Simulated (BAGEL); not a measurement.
# C2H5ClSi (SMILES ClC1C[SiH2]1): B3LYP/def2-SVP (density fitting with qzvpp-jkfit)

What is the energy change on altering one bond length of C2H5ClSi at B3LYP/def2-SVP (density fitting with qzvpp-jkfit)? 

Program for the calculation: BAGEL 1.2.2.

## (1) The system as given

C2H5ClSi: 9 atoms, total charge 0, spin state singlet. As SMILES, `ClC1C[SiH2]1`. The shape is that of a PBE0-D4/def2-TZVP optimisation.

Bond lengths: Cl1–C2 1.761 Å, C2–C3 1.532 Å, C2–Si4 1.855 Å, C3–Si4 1.853 Å, C2–H5 1.084 Å, C3–H6 1.086 Å, C3–H7 1.085 Å, Si4–H8 1.475 Å, Si4–H9 1.478 Å. Some angles: Cl1–C2–C3 117.2°, Cl1–C2–Si4 122.4°, C3–C2–Si4 65.5°, C2–C3–Si4 65.7°, C2–Si4–C3 48.8°, Cl1–C2–H5 110.3°, C3–C2–H5 115.4°, Si4–C2–H5 119.3°, C2–C3–H6 115.0°, C2–C3–H7 116.2°.

## (2) A single-point energy at B3LYP/def2-SVP (density fitting with qzvpp-jkfit)

input.json reads:

```json
{ "bagel": [

{
  "title": "molecule",
  "basis": "svp",
  "df_basis": "qzvpp-jkfit",
  "angstrom": "true",
  "geometry": [
    { "atom": "Cl", "xyz": [      -0.610200,      -0.416600,      -2.254300 ] },
    { "atom": "C", "xyz": [      -0.442600,       0.373500,      -0.689900 ] },
    { "atom": "C", "xyz": [       0.930400,       0.305100,      -0.014300 ] },
    { "atom": "Si", "xyz": [      -0.417500,      -0.575100,       0.903900 ] },
    { "atom": "H", "xyz": [      -0.899600,       1.356600,      -0.714500 ] },
    { "atom": "H", "xyz": [       1.659300,      -0.322300,      -0.518200 ] },
    { "atom": "H", "xyz": [       1.345700,       1.248900,       0.324100 ] },
    { "atom": "H", "xyz": [      -0.452800,      -2.048100,       0.838700 ] },
    { "atom": "H", "xyz": [      -1.023900,       0.031800,       2.107300 ] }
  ]
},

{ "title": "ks", "xc_func": "b3lyp" },

{ "title": "print", "file": "orbitals.molden", "orbitals": "true" }

]}
```

Started as:

```bash
BAGEL_NUM_THREADS=1 BAGEL input.json > input.out
```

The program printed:

```text
* using 1 threads per process

  ===============================================================
  ===============================================================

  *** Geometry ***

  { "atom" : "Cl", "xyz" : [     -1.153111,     -0.787260,     -4.260010 ] },
  { "atom" : "C", "xyz" : [     -0.836393,      0.705813,     -1.303722 ] },
  { "atom" : "C", "xyz" : [      1.758201,      0.576555,     -0.027023 ] },
  { "atom" : "Si", "xyz" : [     -0.788961,     -1.086781,      1.708123 ] },
  { "atom" : "H", "xyz" : [     -1.699998,      2.563602,     -1.350209 ] },
  { "atom" : "H", "xyz" : [      3.135623,     -0.609059,     -0.979256 ] },
  { "atom" : "H", "xyz" : [      2.543004,      2.360079,      0.612460 ] },
  { "atom" : "H", "xyz" : [     -0.855668,     -3.870348,      1.584913 ] },
  { "atom" : "H", "xyz" : [     -1.934891,      0.060093,      3.982220 ] },

  Number of auxiliary basis functions:      496

  Since a DF basis is specified, we compute 2- and 3-index integrals:
    o Being stored without compression. Storage requirement is 0.031 GB

  Number of basis functions:       89
  Number of electrons      :       48

    * METHOD: MOLECULE                             0.21

  *** Kohn-Sham DFT ***

    * Removing 17564 points whose weight is below 1.00e-10
    * Grid points: 116590

  === Nuclear Repulsion ===
   202.0129070206

       - DIIS with orbital gradients will be used.

  === KS iteration (b3lyp / svp) ===
      0       -795.01661430          0.12375007           0.33
      1       -790.55782528          0.12706165           0.33
      2       -776.44131854          0.14087062           0.33
      3       -815.92665385          0.12144076           0.33
      4       -823.66195147          0.08641111           0.33
      5       -826.78128857          0.04664940           0.33
      6       -827.88452926          0.02831265           0.33
      7       -828.10504987          0.02490385           0.34
      8       -828.58962312          0.00404736           0.34
      9       -828.59534401          0.00279980           0.34
     10       -828.59990546          0.00042610           0.33
     11       -828.60002249          0.00010270           0.33
     12       -828.60002886          0.00002372           0.33
     13       -828.60002916          0.00000703           0.33
     14       -828.60002918          0.00000467           0.33
     15       -828.60002919          0.00000059           0.33
     16       -828.60002919          0.00000043           0.34
     17       -828.60002919          0.00000017           0.33
     18       -828.60002919          0.00000003           0.33
     19       -828.60002919          0.00000001           0.33
     20       -828.60002919          0.00000001           0.33
    * SCF iteration converged.

    * Permanent dipole moment:
           (   -0.117302,    -0.207707,    -0.645577) a.u.

    * METHOD: KS                                   7.43

    * METHOD: PRINT                                0.01

  ===============================================================
```

It took 7.8 s on 1 thread of Arm Neoverse V2, shared host; peak memory 0.49 GiB.

## (3) The distorted shape, same level

job.json reads:

```json
{ "bagel": [

{
  "title": "molecule",
  "basis": "svp",
  "df_basis": "qzvpp-jkfit",
  "angstrom": true,
  "geometry": [
    { "atom": "Cl", "xyz": [      -0.473113,      -0.711503,      -2.246921 ] },
    { "atom": "C", "xyz": [      -0.305513,       0.078597,      -0.682521 ] },
    { "atom": "C", "xyz": [       1.067487,       0.010197,      -0.006921 ] },
    { "atom": "Si", "xyz": [      -0.280413,      -0.870003,       0.911279 ] },
    { "atom": "H", "xyz": [      -0.899600,       1.356600,      -0.714500 ] },
    { "atom": "H", "xyz": [       1.796387,      -0.617203,      -0.510821 ] },
    { "atom": "H", "xyz": [       1.482787,       0.953997,       0.331479 ] },
    { "atom": "H", "xyz": [      -0.315713,      -2.343003,       0.846079 ] },
    { "atom": "H", "xyz": [      -0.886813,      -0.263103,       2.114679 ] }
  ]
},

{ "title": "ks", "xc_func": "b3lyp" },

{ "title": "print", "file": "orbitals.molden", "orbitals": true }

]}
```

Started as:

```bash
BAGEL_NUM_THREADS=1 BAGEL job.json > job.out
```

The program printed:

```text
* using 1 threads per process

  ===============================================================
  ===============================================================

  *** Geometry ***

  { "atom" : "Cl", "xyz" : [     -0.894054,     -1.344546,     -4.246065 ] },
  { "atom" : "C", "xyz" : [     -0.577336,      0.148527,     -1.289778 ] },
  { "atom" : "C", "xyz" : [      2.017258,      0.019270,     -0.013079 ] },
  { "atom" : "Si", "xyz" : [     -0.529904,     -1.644067,      1.722068 ] },
  { "atom" : "H", "xyz" : [     -1.699998,      2.563602,     -1.350209 ] },
  { "atom" : "H", "xyz" : [      3.394679,     -1.166345,     -0.965312 ] },
  { "atom" : "H", "xyz" : [      2.802061,      1.802793,      0.626405 ] },
  { "atom" : "H", "xyz" : [     -0.596611,     -4.427634,      1.598858 ] },
  { "atom" : "H", "xyz" : [     -1.675834,     -0.497193,      3.996164 ] },

  Number of auxiliary basis functions:      496

  Since a DF basis is specified, we compute 2- and 3-index integrals:
    o Being stored without compression. Storage requirement is 0.031 GB

  Number of basis functions:       89
  Number of electrons      :       48

    * METHOD: MOLECULE                             0.21

  *** Kohn-Sham DFT ***

    * Removing 17218 points whose weight is below 1.00e-10
    * Grid points: 116936

  === Nuclear Repulsion ===
   200.5224151374

       - DIIS with orbital gradients will be used.

  === KS iteration (b3lyp / svp) ===
      0       -795.46669535          0.12034711           0.34
      1       -791.25500583          0.12533889           0.34
      2       -774.96145552          0.15114256           0.34
      3       -817.70073023          0.12222904           0.34
      4       -826.12898792          0.05850074           0.34
      5       -828.31035318          0.01921553           0.33
      6       -828.44572896          0.01449969           0.33
      7       -828.54937431          0.00557544           0.34
      8       -828.56403624          0.00137368           0.34
      9       -828.56533031          0.00024200           0.34
     10       -828.56536779          0.00005084           0.34
     11       -828.56536924          0.00001126           0.33
     12       -828.56536931          0.00000296           0.33
     13       -828.56536931          0.00000188           0.33
     14       -828.56536931          0.00000048           0.34
     15       -828.56536931          0.00000020           0.34
     16       -828.56536931          0.00000005           0.33
     17       -828.56536931          0.00000002           0.33
     18       -828.56536931          0.00000001           0.34
    * SCF iteration converged.

    * Permanent dipole moment:
           (   -0.165553,    -0.117161,    -0.645009) a.u.

    * METHOD: KS                                   6.81

    * METHOD: PRINT                                0.01

  ===============================================================
```

It took 7.2 s on 1 thread of Arm Neoverse V2, shared host; peak memory 0.49 GiB.

## (4) Results

Level: B3LYP/def2-SVP (density fitting with qzvpp-jkfit).

```
                                                         quantity          value
                                        first shape: total energy  -828.60003 Eh
                                       first shape: dipole moment         1.75 D
                                         first shape: HOMO energy       -6.64 eV
                                         first shape: LUMO energy        0.05 eV
                                       first shape: HOMO–LUMO gap        6.69 eV
                                    distorted shape: total energy  -828.56537 Eh
                                   distorted shape: dipole moment         1.72 D
                                     distorted shape: HOMO energy       -6.64 eV
                                     distorted shape: LUMO energy       -0.14 eV
                                   distorted shape: HOMO–LUMO gap        6.50 eV
energy change with the C2–H5 bond stretched from 1.084 to 1.410 Å       0.943 eV
```

**Reading.** With the C2–H5 bond stretched from 1.084 to 1.410 Å the energy rises by 0.94 eV (21.7 kcal/mol). The first shape isn't relaxed at this level, so the change isn't measured from a minimum.
